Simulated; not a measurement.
# KCd2P2: further runs on a relaxed guess

This session takes a relaxed cell of KCd2P2 and sets out to compute bands, density of states and charges.

Computed with an electronic-structure code (DFT PBE, scalar-relativistic, plane waves, PAW, unless a step's input says otherwise).

1 further run of the same task is left out (set aside as unsound or not needed). Runs told in other sessions of the task aren't counted.

## (1) The system as given

The structure is trigonal, space group P-3m1 (No. 164). The conventional cell has a = 4.359 Å, b = 4.359 Å, c = 8.007 Å, α = 90.00°, β = 90.00°, γ = 120.00°. K (site symmetry -3m) has 6 P at 3.38 Å in its first shell of neighbours. Cd (site symmetry 3m) is surrounded by 4 P at 2.62 to 2.77 Å. P (site symmetry 3m) has 4 Cd at 2.62 to 2.77 Å and 3 K at 3.38 Å in its first shell of neighbours.

Structure file:

```xyz
5
Lattice="4.3589 0.0000 0.0000 -2.1794 3.7749 0.0000 0.0000 0.0000 8.0069" Properties=species:S:1:pos:R:3 pbc="T T T"
K     0.0000    0.0000    0.0000
Cd    0.0000    2.5166    5.0318
Cd    2.1794    1.2583    2.9751
P     0.0000    2.5166    2.2635
P     2.1794    1.2583    5.7434
```

It is the end of an earlier relaxation with the same method, from a database cell with other species swapped in; it needn't be the stable form of this composition. At a tolerance of 0.05 Å it has space group P-3m1 (No. 164); it has 26.35 Å³/atom, an uncorrected energy of -0.19 eV/atom over the elements.

## (2) Electronic structure at the relaxed geometry

The input, input.yaml:

```yaml
crystal:
  lattice:
    - [4.3588618671, 0.0, 0.0]
    - [-2.1794309335, 3.7748851085, 0.0]
    - [0.0, 0.0, 8.0069019697]
  atoms:
    - { symbol: K, position: [0.0, 0.0, 0.0] }
    - { symbol: Cd, position: [0.3333333333, 0.6666666667, 0.6284386995] }
    - { symbol: Cd, position: [0.6666666667, 0.3333333333, 0.3715613005] }
    - { symbol: P, position: [0.3333333333, 0.6666666667, 0.2826990127] }
    - { symbol: P, position: [0.6666666667, 0.3333333333, 0.7173009873] }
basis:
  ecutwfc: 420
kpoints:
  mp_grid: { grid: [12, 12, 6] }
  band_path:
    path:
      - [[0.0, 0.0, 0.0], [0.5, 0.0, 0.0], [0.33333333, 0.33333333, 0.0], [0.0, 0.0, 0.0], [0.0, 0.0, 0.5], [0.5, 0.0, 0.5], [0.33333333, 0.33333333, 0.5], [0.0, 0.0, 0.5]]
      - [[0.5, 0.0, 0.5], [0.5, 0.0, 0.0]]
      - [[0.33333333, 0.33333333, 0.5], [0.33333333, 0.33333333, 0.0]]
    npoints: 14
hamiltonian:
  xc: pbe
scf:
  occupations: { method: gaussian, width: 0.1 }
  n_extra_bands: 12
output:
  forces: true
  stress: true
  eigenvalues: true
  populations: true
  dos: { projected: true, de: 0.02, nscf_kmesh: { grid: [15, 15, 8] } }
  bader: true
```

The run is started by

```console
$ dft run input.yaml --threads 1 --pin off --max-ram 2560MiB --backend cpu --events-out ev --progress --plain --runs-dir out
```

Log:

```text
Warning: RAYON_NUM_THREADS=1 ignored (pool sized by the plan → 1); use --threads N
scf.n_extra_bands = 12 over 30 filled bands (N_el = 59.0): the run solves 42 bands
Engine: dft, x86_64-unknown-linux-gnu
Pseudopotentials: kind: paw
Pseudopotential: K, paw, valence charge 9, recommended cutoff 420 eV (normal), K.paw
Pseudopotential: Cd, paw, valence charge 20, recommended cutoff 420 eV (normal), Cd.paw
Pseudopotential: P, paw, valence charge 5, recommended cutoff 420 eV (normal), P.paw
Functional definition: PBE
  parameter kappa = 0.804
  parameter beta = 0.06672455060314922
  exchange = pbe_x(kappa = kappa, mu = beta*pi^2/3)
  correlation = pbe_c(beta = beta)
Crystal: 5 atoms, lattice volume = 131.747 Å³
Basis set: ecut = 420 eV, 2601 PW (Γ), exchange–correlation on 60×60×108 points (8 copies of the dense FFT grid, shifted against one another)
Bands: 42, of which v1, the nominal top of the filled ones, is band 30 counted from 1 (29 counted from 0)
Symmetry: 12 space group operations
Space group: P-3m1 (ITA 164), of the structure as read, at distance tolerance 5.1e-5 Å
k-points: 100 of 864
Non-local potential: K, projectors of the file, l = 0: 3, l = 1: 2, l = 2: 2
Non-local potential: Cd, projectors of the file, l = 0: 3, l = 1: 2, l = 2: 2, l = 3: 1
Non-local potential: P, projectors of the file, l = 0: 2, l = 1: 2, l = 2: 2
PAW form: soft (Blöchl's): semilocal exchange-correlation on the pseudo side does not see the compensation charge
PAW one-centre angular grid: K, 110 points (default); XC on 64 Gauss nodes
PAW one-centre angular grid: Cd, 590 points (default); XC on 64 Gauss nodes
PAW one-centre angular grid: P, 110 points (default); XC on 64 Gauss nodes
Initial density: superposition of atomic densities (neutral atoms: chi_scale 0, normalization atom), corrected by the library's trained network
Initial wavefunctions: pseudopotential atomic-orbital guess
Functional: x = pbe(κ = 0.804, μ = 0.2195149727645171), c = pbe(β = 0.06672455060314922)
SCF iter   1: F=—  HF=-19558.983098 eV  |F-HF|=—  |Δ(HF+E_count)|=         —  Δρ=1.65e-3  dr2=8.57e-3  ethr=1.77e-3  ⟨swp⟩=8.5  Hψ=21036  notcnv=0  defer=66
preconditioner: auto → LDOS  [metal: Δε(μ)=0.010 eV  Ē_g=12.964 eV  σ=0.100 eV  W_gap=0.06  n_scr=36 (ndim 8)  ℏωp=20.7 eV  f_vac=0.083  D(μ)=3.37/eV (n_scr^D=22)  β→1.0]
SCF iter   2: F=—  HF=-19558.981974 eV  |F-HF|=—  |Δ(HF+E_count)|=   1.12e-3  Δρ=1.44e-3  dr2=6.71e-3  ethr=1.45e-5  ⟨swp⟩=3.0  Hψ=7164  notcnv=0  defer=104
SCF iter   3: F=—  HF=-19558.980572 eV  |F-HF|=—  |Δ(HF+E_count)|=   1.40e-3  Δρ=4.11e-4  dr2=3.48e-4  ethr=1.14e-5  ⟨swp⟩=2.0  Hψ=5265  notcnv=0  defer=104
SCF iter   4: F=—  HF=-19558.980526 eV  |F-HF|=—  |Δ(HF+E_count)|=   4.52e-5  Δρ=1.04e-4  dr2=2.39e-5  ethr=5.90e-7  ⟨swp⟩=2.0  Hψ=5315  notcnv=0  defer=104
SCF iter   5: F=—  HF=-19558.980509 eV  |F-HF|=—  |Δ(HF+E_count)|=   1.77e-5  Δρ=3.47e-5  dr2=1.18e-6  ethr=4.05e-8  ⟨swp⟩=3.0  Hψ=6929  notcnv=0  defer=104
SCF iter   6: F=-19558.980509 eV  HF=-19558.980509 eV  |F-HF|=6.52e-8  |Δ(HF+E_count)|=   2.57e-7  Δρ=9.61e-6  dr2=8.65e-8  ethr=1.69e-10  ⟨swp⟩=9.5  Hψ=22291  notcnv=0
SCF 1 converged in 6 iterations: F = -19558.980509 eV  dr2 = 8.65e-8
NSCF: frozen V_eff on 129 k-points
NSCF: frozen V_eff on 192 k-points
SCF converged after 6 iterations
Free energy (F): -19558.980509 eV
Harris-Foulkes:  -19558.980509 eV  (|F-HF|=6.52e-8)
Internal energy: -19558.964098 eV  (E = F + TS)
E sigma→0 (E₀):  -19558.972304 eV
Entropy (-TS):   -0.016411 eV (-3.282 meV/atom)
Fermi energy:    6.725288 eV
--- Per-component energies (eV) ---
  E_band       = -1116.699375
  E_kinetic    = 1400.266461
  E_local      = -9793.961328  (includes V_loc(G=0)·N_el)
  E_nonlocal   = 145.514598
  E_hartree    = 4490.276948
  E_xc         = -610.762288
  E_vxc        = -728.558176  (∫ρ·V_xc dr)
  E_paw        = -10084.807190  (= ΣΔE_a)
  E_vpaw       = -1120.525702  (= ΣTr[D̂ρ^β])
  E_aug_tail   = 0.000029  (compensation charges beyond the density's cutoff)
  E_ewald      = -5105.491329
  E_smearing   = -0.016411  (= −TS)
  E_closure    = 0.000000  (closes the sum)
  Σ components = -19558.980509   (vs F -19558.980509, Δ=0.00e0)
--- Forces (eV/Å), atoms counted from 1 ---
  atom   1  K      0.00000000    -0.00000000     0.00000000
  atom   2  Cd    -0.00000000     0.00000000     0.00201366
  atom   3  Cd     0.00000000    -0.00000000    -0.00201366
  atom   4  P     -0.00000000     0.00000000    -0.00244211
  atom   5  P      0.00000000    -0.00000000     0.00244211
  max |Σ_I F_I| component: 9.25e-18 eV/Å
--- Stress (GPa, compression-positive) ---
        0.006260       0.000000       0.000000
        0.000000       0.006260      -0.000000
        0.000000      -0.000000      -0.041694
  P = ⅓ Tr σ = -0.0097 GPa (-0.097 kbar)
--- Band table (eV; the first three rows and the last of 100) ---
  k-point 0: bands = ["-95.1307", "-95.1300", "-56.1940", "-56.1881", "-56.1861", "-56.1861", "-56.1820", "-56.1820", "-23.0296", "-6.5825", "-6.5008", "-6.5008", "-3.4210", "-3.0679", "-1.4202", "-1.4202", "-1.3575", "-1.3575", "-1.0828", "-1.0828", "-0.9197", "-0.7633", "-0.7633", "-0.5750", "3.2904", "6.6767", "6.6767", "7.1424", "7.4058", "7.4058", "8.2919", "8.4960", "10.7671", "11.7425", "11.7425", "12.2600", "12.2600", "13.1824", "13.1824", "13.3791", "14.3893", "15.3242"]
  k-point 1: bands = ["-95.1307", "-95.1300", "-56.1940", "-56.1881", "-56.1861", "-56.1861", "-56.1820", "-56.1820", "-23.0296", "-6.5836", "-6.5008", "-6.5008", "-3.3979", "-3.0833", "-1.4205", "-1.4205", "-1.3572", "-1.3572", "-1.0826", "-1.0826", "-0.9184", "-0.7637", "-0.7637", "-0.6066", "3.3845", "6.6966", "6.6966", "6.8387", "7.3747", "7.3747", "8.4968", "8.5853", "10.7880", "11.7966", "11.7966", "12.2021", "12.2021", "13.1381", "13.3136", "13.3136", "14.2395", "15.6188"]
  k-point 2: bands = ["-95.1307", "-95.1300", "-56.1940", "-56.1881", "-56.1861", "-56.1861", "-56.1820", "-56.1820", "-23.0296", "-6.5859", "-6.5008", "-6.5008", "-3.3412", "-3.1244", "-1.4210", "-1.4210", "-1.3564", "-1.3564", "-1.0821", "-1.0821", "-0.9148", "-0.7645", "-0.7645", "-0.6690", "3.5913", "6.3823", "6.7423", "6.7423", "7.3069", "7.3069", "8.5231", "8.9634", "10.9167", "11.8548", "11.8548", "12.1997", "12.1997", "12.6003", "13.5012", "13.5012", "14.1567", "15.2067"]
  k-point 99: bands = ["-95.1304", "-95.1304", "-56.1922", "-56.1922", "-56.1869", "-56.1830", "-56.1830", "-56.1815", "-23.0207", "-6.5977", "-6.5977", "-6.5217", "-2.9246", "-2.9246", "-1.2846", "-1.2054", "-1.1543", "-1.1543", "-1.0933", "-1.0214", "-1.0214", "-0.8456", "-0.1580", "-0.1580", "3.1383", "3.1383", "4.1309", "5.2910", "5.9941", "5.9941", "10.3525", "10.3525", "11.9463", "12.1232", "12.1232", "13.2001", "13.8543", "14.1680", "14.1680", "14.5531", "14.8112", "14.8112"]
--- Löwdin populations: 5 sites ---
  site symbol       q [e]
     0      K      8.3397
     1     Cd     18.8124
     2     Cd     18.8124
     3      P      6.2540
     4      P      6.2540
  spilling = 0.008941 (of n_electrons = 59.000000)
--- Bader charges: 5 sites ---
  site symbol  charge [e]  shift [e]
     0      K      0.7703     0.0000
     1     Cd      0.4876     0.0016
     2     Cd      0.4876     0.0016
     3      P     -0.8727     0.0016
     4      P     -0.8728     0.0016
  estimated error of the sums over rays = 5.5e-4 e
```

It took 69 s on 1 thread of Intel Xeon 6975P-C (Granite Rapids), shared host; peak memory 0.94 GiB.

Site by site:

| atom | Löwdin electrons | Bader charge (e) | Bader volume (Å³) |
| --- | --- | --- | --- |
| K1 | 8.34 | +0.77 | 22.5 |
| Cd2 | 18.81 | +0.49 | 22.8 |
| Cd3 | 18.81 | +0.49 | 22.8 |
| P4 | 6.25 | -0.87 | 31.9 |
| P5 | 6.25 | -0.87 | 31.9 |

The Löwdin counts miss 0.53 of the 59 electrons, which the atomic orbitals do not span, so they are no charges.

From bands.tsv, the levels nearest the Fermi level at the path's corners, in eV from the Fermi level:

```
point  band 27  band 28  band 29  band 30  band 31  band 32  band 33  band 34
    Γ    -0.05     0.42     0.68     0.68     1.57     1.77     4.04     5.02
    M    -1.52    -1.30    -0.57    -0.31     2.56     3.48     3.92     5.41
    K    -2.74    -1.20    -0.89    -0.89     4.32     4.32     4.47     5.06
    Γ    -0.05     0.42     0.68     0.68     1.57     1.77     4.04     5.02
    A     0.04     0.04     0.54     0.54     1.81     2.38     4.35     5.12
    L    -1.43    -1.35    -0.24    -0.20     2.85     3.14     3.49     3.66
    H    -2.59    -1.43    -0.73    -0.73     3.63     3.63     5.22     5.40
    A     0.04     0.04     0.54     0.54     1.81     2.38     4.35     5.12
    L    -1.43    -1.35    -0.24    -0.20     2.85     3.14     3.49     3.66
    M    -1.52    -1.30    -0.57    -0.31     2.56     3.48     3.92     5.41
    H    -2.59    -1.43    -0.73    -0.73     3.63     3.63     5.22     5.40
    K    -2.74    -1.20    -0.89    -0.89     4.32     4.32     4.47     5.06
```

Counts of states by energy window (eV from the Fermi level), total and by projection:

```csv
from,to,total,Cd 5s,Cd 4d,P 3p
-8,-7,15.28,0.15,14.41,0.27
-7,-6,1.43,0.02,0.93,0.01
-6,-5,0.00,0.00,0.00,0.00
-5,-4,0.01,0.00,0.00,0.00
-4,-3,2.82,0.86,0.10,1.58
-3,-2,1.21,0.21,0.04,0.80
-2,-1,3.04,0.08,0.07,2.57
-1,0,3.98,0.04,0.14,3.51
0,1,0.94,0.00,0.04,0.85
1,2,0.02,0.01,0.00,0.00
2,3,0.82,0.27,0.00,0.15
3,4,3.55,0.91,0.01,0.66
4,5,3.29,0.49,0.01,0.47
5,6,3.57,0.13,0.01,0.22
```

A further 31 or so states lie below the table's range.

## (3) Changed: xc revpbe, chi_scale 0.0, ecutwfc left out

The input, input.yaml:

```yaml
crystal:
  lattice:
    - [4.3588618671, 0.0, 0.0]
    - [-2.1794309335, 3.7748851085, 0.0]
    - [0.0, 0.0, 8.0069019697]
  atoms:
    - { symbol: K, position: [0.0, 0.0, 0.0] }
    - { symbol: Cd, position: [0.3333333333, 0.6666666667, 0.6284386995] }
    - { symbol: Cd, position: [0.6666666667, 0.3333333333, 0.3715613005] }
    - { symbol: P, position: [0.3333333333, 0.6666666667, 0.2826990127] }
    - { symbol: P, position: [0.6666666667, 0.3333333333, 0.7173009873] }
kpoints:
  mp_grid: { grid: [12, 12, 6] }
hamiltonian:
  xc: revpbe
scf:
  occupations: { method: gaussian, width: 0.1 }
  initial_density: { chi_scale: 0.0 }
output:
  forces: true
  eigenvalues: true
  stress: true
```

The run is started by

```console
$ dft run input.yaml --threads 1 --pin off --max-ram 2560MiB --backend cpu --events-out ev --progress --plain --runs-dir out
```

Log, shortened:

```text
Warning: RAYON_NUM_THREADS=1 ignored (pool sized by the plan → 1); use --threads N
[...]
Pseudopotentials: kind: paw
Pseudopotential: K, paw, valence charge 9, recommended cutoff 420 eV (normal), K.paw
Pseudopotential: Cd, paw, valence charge 20, recommended cutoff 420 eV (normal), Cd.paw
Pseudopotential: P, paw, valence charge 5, recommended cutoff 420 eV (normal), P.paw
Functional definition: revPBE
[...]
Crystal: 5 atoms, lattice volume = 131.747 Å³
Basis set: ecut = 420 eV, 2601 PW (Γ), exchange–correlation on 60×60×108 points (8 copies of the dense FFT grid, shifted against one another)
Bands: 36, of which v1, the nominal top of the filled ones, is band 30 counted from 1 (29 counted from 0)
Symmetry: 12 space group operations
Space group: P-3m1 (ITA 164), of the structure as read, at distance tolerance 5.1e-5 Å
k-points: 100 of 864
[...]
SCF iter   1: F=—  HF=-19579.622799 eV  |F-HF|=—  |Δ(HF+E_count)|=         —  Δρ=3.69e-2  dr2=4.38e0  ethr=3.10e-3  ⟨swp⟩=7.2  Hψ=15013  notcnv=0
[...]
SCF iter  10: F=-19578.444386 eV  HF=-19578.444386 eV  |F-HF|=7.22e-9  |Δ(HF+E_count)|=   1.72e-7  Δρ=2.40e-6  dr2=4.04e-8  ethr=1.69e-10  ⟨swp⟩=13.2  Hψ=17105  notcnv=0
[...]
SCF converged after 10 iterations
Free energy (F): -19578.444386 eV
[...]
E sigma→0 (E₀):  -19578.436110 eV
Entropy (-TS):   -0.016553 eV (-3.311 meV/atom)
Fermi energy:    6.824905 eV
[...]
--- Forces (eV/Å), atoms counted from 1 ---
  atom   1  K      0.00000000     0.00000000     0.00000000
  atom   2  Cd    -0.00000000     0.00000000     0.01250337
  atom   3  Cd     0.00000000    -0.00000000    -0.01250337
  atom   4  P     -0.00000000     0.00000000    -0.04621600
  atom   5  P      0.00000000    -0.00000000     0.04621600
[...]
--- Stress (GPa, compression-positive) ---
        1.384432       0.000000       0.000000
        0.000000       1.384432      -0.000000
        0.000000      -0.000000       1.282003
  P = ⅓ Tr σ = 1.3503 GPa (13.503 kbar)
--- Band table (eV; the first three rows and the last of 100) ---
[...]
```

Run time: 18 s. Hardware: 1 thread of Intel Xeon 6975P-C (Granite Rapids), shared host; peak memory 0.64 GiB.

| run | ending | energy change | pressure (GPa) | gap (eV) | force (eV/Å) | cycles | time |
| --- | --- | --- | --- | --- | --- | --- | --- |
| step 2 | converged | - | 0.0 | 0.00 | 0.00 | 6 | 69 s |
| variant | converged | not comparable | 1.4 | 0.00 | 0.05 | 10 | 18 s |

Total energies don't compare across a change of functional; the pressure goes from 0.0 to 1.4 GPa and the largest force goes from 0.00 to 0.05 eV/Å. At this fixed cell a higher pressure means that this functional prefers a larger volume than the reference.

## (4) Results

| quantity | value |
| --- | --- |
| gap | none (metal) |
| states at the Fermi level | 3.09 per eV per cell |
| Bader charges | K +0.77, Cd +0.49, P -0.87 e |

**Reading.** There is no gap at this level. Of the projected weight within 0.25 eV of the Fermi level, the largest part is P 3p (93 %). Bader charges go up to 0.9 e.
